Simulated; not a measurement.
Predict the output of the script below (Python API).

`bde.py`
```python
# -*- coding: utf-8 -*-
"""X-H bond energies of CH6BBrSi without relaxation."""

import dft as az
from ase import Atoms


def energy_of(molecule, charge=0, unpaired=0):
    calc = molecule.calculation().basis(gaussian="def2-SVP").functional("hf")
    if charge:
        calc = calc.charge(charge)
    if unpaired:
        calc = calc.spin("collinear", total=unpaired)
    return calc.run(threads=1, pin="off").report["free_energy_ev"]

def without(molecule, index):
    rest = az.Crystal.molecule()
    for i, site in enumerate(molecule.cartesian_sites):
        if i != index:
            rest = rest.atom(site.symbol, site.position_ang)
    return rest

atoms = Atoms(["B", "Si", "C", "Br", "H", "H", "H", "H", "H", "H"], positions=[
    [-0.2485, 1.723, 0.3655],
    [-0.32, -0.156, 0.6186],
    [0.448, -0.9899, -0.8597],
    [0.5342, -2.8957, -0.5856],
    [-0.8397, 2.2315, -0.6],
    [0.2661, 2.4803, 1.1219],
    [0.4578, -0.483, 1.8453],
    [-1.6678, -0.5967, 0.7451],
    [-0.0785, -0.7224, -1.7256],
    [1.5317, -0.6423, -0.9225],
])
mol = az.Crystal.molecule_from_ase(atoms)

whole = energy_of(mol, 0)
hydrogen = energy_of(az.Crystal.molecule().atom("H", (0, 0, 0)), 0, 1)
print(f"E(molecule) = {whole:.5f} eV, E(H) = {hydrogen:.5f} eV")
for index in [5, 7, 9]:
    radical = energy_of(without(mol, index), 0, 1)
    print(f"H{index}: homolysis {23.060548 * (radical + hydrogen - whole):.1f} kcal/mol")
```

```console
$ python bde.py
E(molecule) = -79644.58584 eV, E(H) = -13.58606 eV
H5: homolysis 85.2 kcal/mol
H7: homolysis 71.0 kcal/mol
H9: homolysis 83.3 kcal/mol
```

What to keep in mind:
- Total energies depend on the basis set; only differences at equal settings carry meaning.
- The geometry is a force-field or estimated start, not a minimum of this method, and the basis set is short of its limit. All parts are taken at fixed geometry, without zero-point energy.
- Hartree-Fock leaves correlation out, so bond, atomisation and ionisation energies come out well too low.
- The spin-orbit lowering of heavy atoms is left out.
- Finished in 20 s on 1 thread of AMD EPYC 7B13 (Zen 3), on a shared host, peak memory 0.49 GiB.
